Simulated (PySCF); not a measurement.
**Th(CH3)4: forces at shaken geometries**

Aim: move all atoms of relaxed Th(CH3)4 at random and read energies and forces. The structure is generated, not taken from experiment.

Method: TPSS, Th Stuttgart RSC 1997 with ECP60, C def2-SVP, H def2-SVP; scalar-relativistic core potentials, no spin–orbit coupling; program: PySCF 2.14.0.

4 further runs of the same task are left out: 2 for a known fault of the program, 2 set aside as unsound or not needed.

### Step 1. Where the work starts

17 atoms, charge 0, spin multiplicity 1.

Bond lengths: Th1–C2 2.462 Å, Th1–C6 2.462 Å, Th1–C10 2.462 Å, Th1–C14 2.462 Å, C2–H3 1.112 Å, C2–H4 1.112 Å, C2–H5 1.112 Å, C6–H7 1.112 Å, C6–H8 1.112 Å, C6–H9 1.112 Å, C10–H11 1.112 Å, C10–H12 1.112 Å, C10–H13 1.112 Å, C14–H15 1.112 Å, C14–H16 1.112 Å, C14–H17 1.112 Å. Angles: C2–Th1–C6 109.3°, C2–Th1–C10 109.6°, C2–Th1–C14 109.4°, C6–Th1–C10 109.4°, C6–Th1–C14 109.6°, C10–Th1–C14 109.4°, Th1–C2–H3 112.1°, Th1–C2–H4 112.3°, Th1–C2–H5 112.6°, H3–C2–H4 106.4°, H3–C2–H5 106.5°, H4–C2–H5 106.5°, Th1–C6–H7 112.1°, Th1–C6–H8 112.3°, Th1–C6–H9 112.6°, H7–C6–H8 106.4°, H7–C6–H9 106.5°, H8–C6–H9 106.5° and more.

Coordinates:

```csv
atom,x (Å),y (Å),z (Å)
Th1,0.0000,0.0000,0.0022
C2,1.4655,1.3727,1.4268
H3,1.3436,2.4605,1.2288
H4,1.2588,1.2249,2.5099
H5,2.5438,1.1441,1.2776
C6,-1.4655,-1.3727,1.4268
H7,-1.3436,-2.4605,1.2288
H8,-1.2588,-1.2249,2.5099
H9,-2.5438,-1.1441,1.2776
C10,1.3707,-1.4696,-1.4193
H11,1.2222,-1.2654,-2.5027
H12,2.4593,-1.3530,-1.2228
H13,1.1362,-2.5462,-1.2665
C14,-1.3707,1.4696,-1.4193
H15,-1.2222,1.2654,-2.5027
H16,-2.4593,1.3530,-1.2228
H17,-1.1362,2.5462,-1.2665
```

Formal oxidation states: Th +4. An earlier session relaxed this geometry at TPSS, Th Stuttgart RSC 1997 with ECP60, C def2-SVP, H def2-SVP (singlet, point group D2).

Its energy there is -567.042674 Eh.

### Step 2. Atoms moved at random, σ = 0.1 Å

File run.py (the lines that set the calculation):

```python
mol = gto.M(atom='''
Th     0.07517    -0.16635     0.07583
C      1.33047     1.44119     1.46021
H      1.38448     2.35746     1.23323
H      1.32368     1.23527     2.52886
H      2.36250     1.15984     1.27594
C     -1.70821    -1.43012     1.47282
H     -1.50148    -2.58402     1.24861
H     -1.34786    -1.19568     2.42789
H     -2.57685    -1.23520     1.29760
C      1.51196    -1.36546    -1.42896
H      1.27958    -1.14761    -2.49844
H      2.52889    -1.13523    -1.27082
H      1.08149    -2.49565    -1.32612
C     -1.16683     1.33581    -1.36783
H     -1.09872     1.28076    -2.46306
H     -2.40777     1.37087    -1.25002
H     -1.07050     2.57413    -1.34990''',
    basis={'Th': 'Stuttgart RSC 1997', 'C': 'def2-SVP', 'H': 'def2-SVP'},
    ecp={'Th': 'Stuttgart RSC 1997'},
    charge=0, spin=0)
mf = dft.RKS(mol, xc='TPSS')
mf.grids.atom_grid = (50, 194)  # f atoms: unpruned, at least (60, 302)
mf = mf.density_fit()  # fitting sets: Th AutoAux, C def2-universal-JKFIT, H def2-universal-JKFIT
mf.conv_tol = 1e-08; mf.max_cycle = 55
mf.kernel(dm0)  # dm0: the density of the relaxed state
```

On the command line:

```console
OMP_NUM_THREADS=4 python run.py
```

Log:

```text
init E= -566.918107138618
  HOMO = -0.218680120851181  LUMO = -0.101917199078666  gap/eV = 3.17728
cycle= 1 E= -566.922028354276  delta_E= -0.00392  |g|= 0.159  |ddm|= 0.96
  HOMO = -0.16042013904387  LUMO = -0.0590886950665741  gap/eV = 2.75737
cycle= 2 E= -566.916209574613  delta_E= 0.00582  |g|= 0.232  |ddm|= 0.628
  HOMO = -0.180673631425901  LUMO = -0.0684003109572178  gap/eV = 3.05511
cycle= 3 E= -566.929843312428  delta_E= -0.0136  |g|= 0.0475  |ddm|= 0.336
  HOMO = -0.180814176270498  LUMO = -0.0706115846131983  gap/eV = 2.99877
cycle= 4 E= -566.930333868182  delta_E= -0.000491  |g|= 0.0115  |ddm|= 0.0735
  HOMO = -0.180755299468249  LUMO = -0.0698230003985696  gap/eV = 3.01862
cycle= 5 E= -566.930358678031  delta_E= -2.48e-05  |g|= 0.00259  |ddm|= 0.0268
  HOMO = -0.180831000732969  LUMO = -0.0700438220317476  gap/eV = 3.01467
cycle= 6 E= -566.930359677977  delta_E= -1e-06  |g|= 0.000958  |ddm|= 0.00472
  HOMO = -0.180844017806717  LUMO = -0.0699929918936739  gap/eV = 3.01641
cycle= 7 E= -566.930359876832  delta_E= -1.99e-07  |g|= 0.000397  |ddm|= 0.00153
  HOMO = -0.180841783490832  LUMO = -0.0700143450120851  gap/eV = 3.01577
cycle= 8 E= -566.930359913779  delta_E= -3.69e-08  |g|= 4.83e-05  |ddm|= 0.000897
  HOMO = -0.180841747587657  LUMO = -0.0700088189815222  gap/eV = 3.01592
cycle= 9 E= -566.930359914112  delta_E= -3.34e-10  |g|= 3.1e-05  |ddm|= 0.000201
  HOMO = -0.180839367310577  LUMO = -0.0700143947081973  gap/eV = 3.01570
Extra cycle  E= -566.930359913328  delta_E= 7.84e-10  |g|= 6.48e-05  |ddm|= 0.000147
converged SCF energy = -566.930359913328
```

It took 20 s on 4 threads of Arm Neoverse V1, shared host.

Read off: E = -566.930360 Eh (+3.056 eV from the relaxed state), HOMO -4.92 eV, LUMO -1.91 eV, Mulliken charge on Th1 +0.85 e, largest force component 11.961 eV/Å. 

```csv
atom,Fx,Fy,Fz (eV/Å)
Th1,-1.202,0.766,0.588
C2,-0.154,-8.204,1.388
H3,-0.313,8.318,-1.606
H4,-0.586,0.347,0.845
H5,1.200,-0.733,-0.580
C6,11.961,-4.564,-1.257
H7,-0.457,1.871,0.605
H8,0.350,0.316,2.258
H9,-11.180,2.522,-1.924
C10,-3.306,-2.054,-0.729
H11,0.036,0.186,0.125
H12,2.049,-0.489,0.353
H13,1.634,1.829,0.041
C14,-3.187,3.679,-0.207
H15,0.261,-0.683,-0.561
H16,2.548,-0.597,0.053
H17,0.346,-2.507,0.607
```

### Step 3. Atoms moved at random, σ = 0.1 Å

File run.py (the lines that set the calculation):

```python
mol = gto.M(atom='''
Th     0.06824     0.13880     0.05430
C      1.48293     1.32793     1.51171
H      1.47706     2.38715     1.30741
H      1.22037     1.30847     2.53636
H      2.35044     1.00176     1.30124
C     -1.57061    -1.41339     1.39647
H     -1.29766    -2.53560     1.12965
H     -1.21667    -1.29314     2.42408
H     -2.56730    -1.10375     1.36029
C      1.34211    -1.36271    -1.39344
H      1.29548    -1.33020    -2.56439
H      2.48700    -1.22137    -1.35093
H      1.06754    -2.48546    -1.24146
C     -1.37107     1.43576    -1.35123
H     -1.33563     1.30514    -2.54951
H     -2.40175     1.41823    -1.23760
H     -1.03047     2.42239    -1.26712''',
    basis={'Th': 'Stuttgart RSC 1997', 'C': 'def2-SVP', 'H': 'def2-SVP'},
    ecp={'Th': 'Stuttgart RSC 1997'},
    charge=0, spin=0)
mf = dft.RKS(mol, xc='TPSS')
mf.grids.atom_grid = (50, 194)  # f atoms: unpruned, at least (60, 302)
mf = mf.density_fit()  # fitting sets: Th AutoAux, C def2-universal-JKFIT, H def2-universal-JKFIT
mf.conv_tol = 1e-08; mf.max_cycle = 55
mf.kernel(dm0)  # dm0: the density of the relaxed state
```

On the command line:

```console
OMP_NUM_THREADS=4 python run.py
```

Log:

```text
init E= -567.005081560736
  HOMO = -0.198420425102881  LUMO = -0.0771661805445518  gap/eV = 3.29950
cycle= 1 E= -566.964440188467  delta_E= 0.0406  |g|= 0.192  |ddm|= 0.775
  HOMO = -0.1576004570497  LUMO = -0.0624378833226658  gap/eV = 2.58951
cycle= 2 E= -566.942652301832  delta_E= 0.0218  |g|= 0.37  |ddm|= 0.745
  HOMO = -0.18592153956476  LUMO = -0.0636586815273894  gap/eV = 3.32694
cycle= 3 E= -566.975904594831  delta_E= -0.0333  |g|= 0.0384  |ddm|= 0.446
  HOMO = -0.185830271227267  LUMO = -0.0671287284132038  gap/eV = 3.23003
cycle= 4 E= -566.976283539421  delta_E= -0.000379  |g|= 0.0178  |ddm|= 0.0962
  HOMO = -0.18669975704449  LUMO = -0.0655753279537166  gap/eV = 3.29596
cycle= 5 E= -566.976360833568  delta_E= -7.73e-05  |g|= 0.00445  |ddm|= 0.0433
  HOMO = -0.186561136692889  LUMO = -0.0657512694908053  gap/eV = 3.28740
cycle= 6 E= -566.976365240818  delta_E= -4.41e-06  |g|= 0.00105  |ddm|= 0.0071
  HOMO = -0.186669347880411  LUMO = -0.0657999309192832  gap/eV = 3.28902
cycle= 7 E= -566.976365409  delta_E= -1.68e-07  |g|= 0.000468  |ddm|= 0.00308
  HOMO = -0.186626344391554  LUMO = -0.0657796222168159  gap/eV = 3.28841
cycle= 8 E= -566.976365456721  delta_E= -4.77e-08  |g|= 0.000123  |ddm|= 0.000697
  HOMO = -0.186622246292751  LUMO = -0.0657772832149988  gap/eV = 3.28836
cycle= 9 E= -566.976365460384  delta_E= -3.66e-09  |g|= 3.24e-05  |ddm|= 0.000235
  HOMO = -0.186629027924717  LUMO = -0.0657812316083799  gap/eV = 3.28844
Extra cycle  E= -566.976365460039  delta_E= 3.45e-10  |g|= 4.82e-05  |ddm|= 0.000121
converged SCF energy = -566.976365460039
```

Wall time 20 s (4 threads of Arm Neoverse V1, shared host).

Read off: E = -566.976365 Eh (+1.804 eV from the relaxed state), HOMO -5.08 eV, LUMO -1.79 eV, Mulliken charge on Th1 +0.82 e, largest force component 7.508 eV/Å. 

```csv
atom,Fx,Fy,Fz (eV/Å)
Th1,-1.623,-2.107,-0.276
C2,-6.567,2.939,0.562
H3,0.042,1.184,-0.499
H4,-0.143,-0.546,1.865
H5,7.508,-2.820,-1.249
C6,4.046,-1.305,-0.981
H7,-1.050,1.808,0.266
H8,0.085,0.044,0.696
H9,-2.363,0.081,-0.307
C10,1.170,-1.148,-2.124
H11,-0.573,0.361,1.364
H12,-0.941,-0.489,0.610
H13,0.602,1.282,0.249
C14,1.633,-1.660,-3.513
H15,0.397,-0.182,2.022
H16,-2.802,0.016,0.885
H17,0.577,2.543,0.431
```

### Step 4. Atoms moved at random, σ = 0.03 Å

File run.py (the lines that set the calculation):

```python
mol = gto.M(atom='''
Th    -0.08742     0.03429    -0.01436
C      1.48231     1.36827     1.40044
H      1.37721     2.46649     1.21663
H      1.26233     1.26092     2.52330
H      2.55355     1.15437     1.33219
C     -1.46177    -1.35150     1.43675
H     -1.28106    -2.48033     1.21167
H     -1.30440    -1.26419     2.51502
H     -2.54265    -1.17432     1.27285
C      1.33762    -1.48008    -1.39632
H      1.24777    -1.26072    -2.50897
H      2.49145    -1.33479    -1.24554
H      1.15642    -2.53849    -1.28089
C     -1.40125     1.41024    -1.43083
H     -1.23067     1.27376    -2.51594
H     -2.44217     1.38450    -1.21026
H     -1.15728     2.53160    -1.23992''',
    basis={'Th': 'Stuttgart RSC 1997', 'C': 'def2-SVP', 'H': 'def2-SVP'},
    ecp={'Th': 'Stuttgart RSC 1997'},
    charge=0, spin=0)
mf = dft.RKS(mol, xc='TPSS')
mf.grids.atom_grid = (50, 194)  # f atoms: unpruned, at least (60, 302)
mf = mf.density_fit()  # fitting sets: Th AutoAux, C def2-universal-JKFIT, H def2-universal-JKFIT
mf.conv_tol = 1e-08; mf.max_cycle = 55
mf.kernel(dm0)  # dm0: the density of the relaxed state
```

On the command line:

```console
OMP_NUM_THREADS=4 python run.py
```

Log:

```text
init E= -567.010280273617
  HOMO = -0.214963299916374  LUMO = -0.0756971791891328  gap/eV = 3.78962
cycle= 1 E= -567.028556680953  delta_E= -0.0183  |g|= 0.0747  |ddm|= 0.345
  HOMO = -0.195829519284599  LUMO = -0.0633532393310166  gap/eV = 3.60486
cycle= 2 E= -567.025744401986  delta_E= 0.00281  |g|= 0.142  |ddm|= 0.277
  HOMO = -0.204935310086229  LUMO = -0.0645661259915347  gap/eV = 3.81964
cycle= 3 E= -567.030224890049  delta_E= -0.00448  |g|= 0.012  |ddm|= 0.158
  HOMO = -0.205767283111524  LUMO = -0.0657125255341775  gap/eV = 3.81108
cycle= 4 E= -567.030269227094  delta_E= -4.43e-05  |g|= 0.00377  |ddm|= 0.0313
  HOMO = -0.205701958886009  LUMO = -0.0652328996918676  gap/eV = 3.82236
cycle= 5 E= -567.030272901153  delta_E= -3.67e-06  |g|= 0.00126  |ddm|= 0.0119
  HOMO = -0.205745767143666  LUMO = -0.0653889627793802  gap/eV = 3.81930
cycle= 6 E= -567.030273271665  delta_E= -3.71e-07  |g|= 0.000415  |ddm|= 0.00412
  HOMO = -0.205754498339374  LUMO = -0.0653755314880886  gap/eV = 3.81991
cycle= 7 E= -567.030273312916  delta_E= -4.13e-08  |g|= 0.000113  |ddm|= 0.000592
  HOMO = -0.20574960824542  LUMO = -0.0653753303922482  gap/eV = 3.81978
cycle= 8 E= -567.030273315416  delta_E= -2.5e-09  |g|= 1.22e-05  |ddm|= 0.00016
  HOMO = -0.205749504474324  LUMO = -0.0653760674412478  gap/eV = 3.81976
Extra cycle  E= -567.030273315415  delta_E= 1.93e-12  |g|= 1.24e-05  |ddm|= 4.89e-05
converged SCF energy = -567.030273315415
```

It took 19 s on 4 threads of Arm Neoverse V1, shared host.

Result: E = -567.030273 Eh (+0.337 eV from the relaxed state), HOMO -5.60 eV, LUMO -1.78 eV, Mulliken charge on Th1 +0.88 e, largest force component 2.151 eV/Å. 

```csv
atom,Fx,Fy,Fz (eV/Å)
Th1,1.401,-0.625,0.494
C2,-0.830,0.316,1.045
H3,0.021,-0.121,-0.058
H4,0.004,-0.020,-0.929
H5,0.506,-0.198,-0.255
C6,0.002,-1.487,-0.556
H7,-0.223,1.291,0.131
H8,0.161,0.158,0.579
H9,-0.201,-0.051,-0.059
C10,1.631,1.503,-0.770
H11,-0.208,-0.145,0.614
H12,-1.500,-0.154,0.122
H13,-0.198,-1.024,0.139
C14,1.329,2.151,-0.281
H15,-0.162,-0.113,-0.129
H16,-1.738,-0.321,0.086
H17,0.007,-1.160,-0.173
```

### Step 5. The displacements side by side

| σ (Å) | energy rise (eV) | harmonic estimate −½ F·u (eV) | largest force component (eV/Å) |
| --- | --- | --- | --- |
| 0.1 | 3.056 | 3.253 | 11.96 |
| 0.1 | 1.804 | 1.815 | 7.51 |
| 0.03 | 0.337 | 0.330 | 2.15 |

Every displacement raises the energy. For a harmonic well the rise equals −½ F·u; the two differ by at most 6 % here (a move with σ = 0.1 Å), from anharmonicity, the grid and the small forces left at the relaxed point. The bases are small and lack diffuse functions. Spin–orbit coupling is left out.
